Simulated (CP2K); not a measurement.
# CBrCl2F (bromodichlorofluoromethane) at HF/cc-pVDZ

What is the energy change on altering one bond length of CBrCl2F (bromodichlorofluoromethane) at HF/cc-pVDZ? 

Program for the calculation: CP2K 2026.2.

1 further run of the same task is left out (it didn't finish).

**1. The molecule**

The species is CBrCl2F (5 atoms), meant as a singlet with charge 0. As SMILES, `FC(Cl)(Cl)Br`. The shape is that of a PBE0-D4/def2-TZVP optimisation.

Bond lengths: F1–C2 1.332 Å, C2–Cl3 1.756 Å, C2–Cl4 1.756 Å, C2–Br5 1.940 Å. Angles: F1–C2–Cl3 108.7°, F1–C2–Cl4 108.7°, F1–C2–Br5 108.1°, Cl3–C2–Cl4 110.6°, Cl3–C2–Br5 110.4°, Cl4–C2–Br5 110.4°.

**2. A single-point energy at HF/cc-pVDZ**

run.inp reads:

```
&GLOBAL
   PROJECT run
   RUN_TYPE ENERGY
   PRINT_LEVEL MEDIUM
&END GLOBAL
&FORCE_EVAL
   METHOD QUICKSTEP
   &DFT
      BASIS_SET_FILE_NAME ./cc_pvdz.basis
      POTENTIAL_FILE_NAME POTENTIAL
      &QS
         METHOD GAPW
         EPS_DEFAULT 1.0E-10
      &END QS
      &MGRID
         CUTOFF 280
         REL_CUTOFF 50
         NGRIDS 4
      &END MGRID
      &POISSON
         PERIODIC NONE
         POISSON_SOLVER MULTIPOLE
      &END POISSON
      &SCF
         SCF_GUESS ATOMIC
         EPS_SCF 1.0E-07
         MAX_SCF 100
         ADDED_MOS 3
         &DIAGONALIZATION
            ALGORITHM STANDARD
         &END DIAGONALIZATION
         &MIXING
            METHOD DIRECT_P_MIXING
            ALPHA 0.4
         &END MIXING
      &END SCF
      # exchange and correlation
      &XC
         &XC_FUNCTIONAL NONE
         &END XC_FUNCTIONAL
         # exact exchange
         &HF
            FRACTION 1
            &SCREENING
               EPS_SCHWARZ 1.0E-10
            &END SCREENING
            &MEMORY
               MAX_MEMORY 1050
            &END MEMORY
         &END HF
      &END XC
      # extra output
      &PRINT
         &MOMENTS
            PERIODIC F
            REFERENCE COM
            MAX_MOMENT 1
         &END MOMENTS
         &MO ON
            ENERGIES T
            OCCUPATION_NUMBERS T
            NDIGITS 6
            &EACH
               QS_SCF 0
            &END EACH
            ADD_LAST NUMERIC
         &END MO
         &LOWDIN ON
         &END LOWDIN
         &HIRSHFELD OFF
         &END HIRSHFELD
      &END PRINT
   &END DFT
   # atoms, cell and kinds
   &SUBSYS
      &CELL
         ABC 9.8 9.9 9
         PERIODIC NONE
      &END CELL
      &COORD
         UNIT bohr
         F     -0.2747662     0.1247219     2.6306877
         C     -0.0136060    -0.0857936     0.1362493
         Cl     2.3727401    -2.3028203    -0.4986987
         Cl    -2.9050760    -1.0786557    -1.1546227
         Br     0.9146274     3.2034637    -1.1916613
      &END COORD
      &TOPOLOGY
         &CENTER_COORDINATES
         &END CENTER_COORDINATES
      &END TOPOLOGY
      &KIND F
         BASIS_SET cc-pVDZ
         POTENTIAL ALL
         LEBEDEV_GRID 194
         RADIAL_GRID 100
      &END KIND
      &KIND C
         BASIS_SET cc-pVDZ
         POTENTIAL ALL
         LEBEDEV_GRID 194
         RADIAL_GRID 100
      &END KIND
      &KIND Cl
         BASIS_SET cc-pVDZ
         POTENTIAL ALL
         LEBEDEV_GRID 194
         RADIAL_GRID 100
      &END KIND
      &KIND Br
         BASIS_SET cc-pVDZ
         POTENTIAL ALL
         LEBEDEV_GRID 194
         RADIAL_GRID 100
      &END KIND
   &END SUBSYS
&END FORCE_EVAL
```

Command:

```sh
$ OMP_NUM_THREADS=1 cp2k.psmp run.inp > run.out
```

Log:

```text
CP2K| version string:                                       CP2K version 2026.2
[...]
 GLOBAL| Method name                                                        CP2K
[...]
 GLOBAL| Run type                                                         ENERGY
[...]
 DFT| Spin restricted Kohn-Sham (RKS) calculation                            RKS
 DFT| Multiplicity                                                             1
[...]
 DFT| Charge                                                                   0
[...]
 QS| Method:                                                                GAPW
[...]
 QS| Density cutoff [a.u.]:                                                140.0
[...]
 QS| Relative density cutoff [a.u.]:                                        25.0
[...]
                             - Atoms:                                          5
[...]
                             - Spherical basis functions:                     91
[...]
 Number of electrons:                                                         84
[...]
     1 P_Mix/Diag. 0.40E+00   50.6     0.84156572     -3629.5601872388 -3.63E+03
[...]
    18 DIIS/Diag.  0.58E-07    0.5     0.00000008     -3628.6636675224 -9.09E-13
  *** SCF run converged in    18 steps ***
[...]
  Overlap energy of the core charge distribution:               0.00000016769084
  Self energy of the core charge distribution:              -1222.49322894326929
  Core Hamiltonian energy:                                  -2618.89902554053333
  Hartree energy:                                             164.80160860608802
  Exchange-correlation energy:                                  0.00000000000000
  Hartree-Fock Exchange energy:                              -160.00598554349787
[...]
                     Mulliken Population Analysis
 #  Atom  Element  Kind  Atomic population                           Net charge
       1     F        1          9.216798                             -0.216798
       2     C        2          5.855833                              0.144167
       3     Cl       3         16.991636                              0.008364
       4     Cl       3         16.990413                              0.009587
       5     Br       4         34.945320                              0.054680
 # Total charge                             84.000000                  0.000000
[...]
  Dipole moment [Debye]
    X=  0.7751145E-01 Y=  0.8673821E-01 Z= -0.5463395E+00  Total=      0.5585861
 ENERGY| Total FORCE_EVAL ( QS ) energy [hartree]          -3628.663667522385822
[...]
```

It took 63 s on 1 thread of Intel Xeon Platinum 8488C (Sapphire Rapids), shared host; peak memory 0.54 GiB.

**3. The distorted shape**

qs.inp reads:

```
&GLOBAL
  PROJECT_NAME qs
  RUN_TYPE ENERGY
  PRINT_LEVEL MEDIUM
&END GLOBAL
&FORCE_EVAL
  METHOD Quickstep
  &DFT
    BASIS_SET_FILE_NAME ./cc_pvdz.basis
    POTENTIAL_FILE_NAME POTENTIAL
    CHARGE 0
    MULTIPLICITY 1
    &QS
      METHOD GAPW
      EPS_DEFAULT 1.0E-10
    &END QS
    &MGRID
      CUTOFF 280
      REL_CUTOFF 50
      NGRIDS 4
    &END MGRID
    &POISSON
      PERIODIC NONE
      POISSON_SOLVER MULTIPOLE
    &END POISSON
    &SCF
      SCF_GUESS ATOMIC
      EPS_SCF 1.0E-07
      MAX_SCF 150
      ADDED_MOS 10
      &DIAGONALIZATION
        ALGORITHM STANDARD
      &END DIAGONALIZATION
      &MIXING
        METHOD DIRECT_P_MIXING
        ALPHA 0.4
      &END MIXING
    &END SCF
    &XC
      &XC_FUNCTIONAL NONE
      &END XC_FUNCTIONAL
      &HF
        FRACTION 1
        &SCREENING
          EPS_SCHWARZ 1.0E-10
          SCREEN_ON_INITIAL_P F
        &END SCREENING
        &INTERACTION_POTENTIAL
          POTENTIAL_TYPE COULOMB
        &END INTERACTION_POTENTIAL
        &MEMORY
          MAX_MEMORY 1050
        &END MEMORY
      &END HF
    &END XC
    &PRINT
      &MOMENTS
        PERIODIC F
        REFERENCE COM
        MAX_MOMENT 1
      &END MOMENTS
      &MO ON
        ENERGIES T
        OCCUPATION_NUMBERS T
        NDIGITS 6
        &EACH
          QS_SCF 0
        &END EACH
        ADD_LAST NUMERIC
      &END MO
      &LOWDIN ON
      &END LOWDIN
      &HIRSHFELD OFF
      &END HIRSHFELD
    &END PRINT
  &END DFT
  &SUBSYS
    &CELL
      ABC [angstrom] 9.8 11.3 9.6
      PERIODIC NONE
    &END CELL
    &COORD
      SCALED T
      F    0.49953571   0.42313942   0.63462745
      C    0.51363776   0.41328102   0.49712745
      Cl   0.64249490   0.30945801   0.46212745
      Cl   0.35750510   0.36678544   0.42597120
      Br   0.60385724   0.69054199   0.36537255
    &END COORD
    &KIND F
      BASIS_SET cc-pVDZ
      POTENTIAL ALL
      LEBEDEV_GRID 194
      RADIAL_GRID 100
    &END KIND
    &KIND C
      BASIS_SET cc-pVDZ
      POTENTIAL ALL
      LEBEDEV_GRID 194
      RADIAL_GRID 100
    &END KIND
    &KIND Cl
      BASIS_SET cc-pVDZ
      POTENTIAL ALL
      LEBEDEV_GRID 194
      RADIAL_GRID 100
    &END KIND
    &KIND Br
      BASIS_SET cc-pVDZ
      POTENTIAL ALL
      LEBEDEV_GRID 194
      RADIAL_GRID 100
    &END KIND
  &END SUBSYS
&END FORCE_EVAL
```

Command:

```sh
$ OMP_NUM_THREADS=1 cp2k.psmp qs.inp > qs.out
```

Log:

```text
CP2K| version string:                                       CP2K version 2026.2
[...]
 GLOBAL| Method name                                                        CP2K
[...]
 GLOBAL| Run type                                                         ENERGY
[...]
 DFT| Spin restricted Kohn-Sham (RKS) calculation                            RKS
 DFT| Multiplicity                                                             1
[...]
 DFT| Charge                                                                   0
[...]
 QS| Method:                                                                GAPW
[...]
 QS| Density cutoff [a.u.]:                                                140.0
[...]
 QS| Relative density cutoff [a.u.]:                                        25.0
[...]
                             - Atoms:                                          5
[...]
                             - Spherical basis functions:                     91
[...]
 Number of electrons:                                                         84
[...]
     1 P_Mix/Diag. 0.40E+00   36.8     0.78023281     -3629.0045642074 -3.63E+03
[...]
    40 DIIS/Diag.  0.11E-06    0.5     0.00000010     -3628.5082021744 -4.55E-13
  *** SCF run converged in    40 steps ***
[...]
  Overlap energy of the core charge distribution:               0.00000006418103
  Self energy of the core charge distribution:              -1222.49322894326929
  Core Hamiltonian energy:                                  -2619.30460961641302
  Hartree energy:                                             165.31782312148280
  Exchange-correlation energy:                                  0.00000000000000
  Hartree-Fock Exchange energy:                              -159.72031582217133
[...]
                     Mulliken Population Analysis
 #  Atom  Element  Kind  Atomic population                           Net charge
       1     F        1          9.160463                             -0.160463
       2     C        2          5.692559                              0.307441
       3     Cl       3         16.897625                              0.102375
       4     Cl       3         16.897048                              0.102952
       5     Br       4         35.352305                             -0.352305
 # Total charge                             84.000000                  0.000000
[...]
  Dipole moment [Debye]
    X= -0.1503084E+01 Y= -0.5763022E+01 Z=  0.1243436E+01  Total=      6.0842263
 ENERGY| Total FORCE_EVAL ( QS ) energy [hartree]          -3628.508202174437884
[...]
```

Wall time 61 s (1 thread of Intel Xeon Platinum 8488C (Sapphire Rapids), shared host); peak memory 0.61 GiB.

**4. Outcome**

At HF/cc-pVDZ:

| quantity | value |
| --- | --- |
| first shape: total energy | -3628.66367 Eh |
| first shape: dipole moment | 0.56 D |
| first shape: HOMO energy | -11.78 eV |
| first shape: LUMO energy | 2.45 eV |
| first shape: HOMO–LUMO gap | 14.22 eV |
| distorted shape: total energy | -3628.50820 Eh |
| distorted shape: dipole moment | 6.08 D |
| distorted shape: HOMO energy | -9.20 eV |
| distorted shape: LUMO energy | -3.32 eV |
| distorted shape: HOMO–LUMO gap | 5.88 eV |
| energy change with the C2–Br5 bond stretched from 1.940 to 3.493 Å | 4.230 eV |

One bond (distorted shape) is far stretched, which a spin-restricted single reference describes badly; a broken-symmetry solution may lie lower. With the C2–Br5 bond stretched from 1.940 to 3.493 Å the energy rises by 4.23 eV (98 kcal/mol). The first shape isn't relaxed at this level, so the change isn't measured from a minimum. A restricted reference can't describe the breaking bond well at this length.
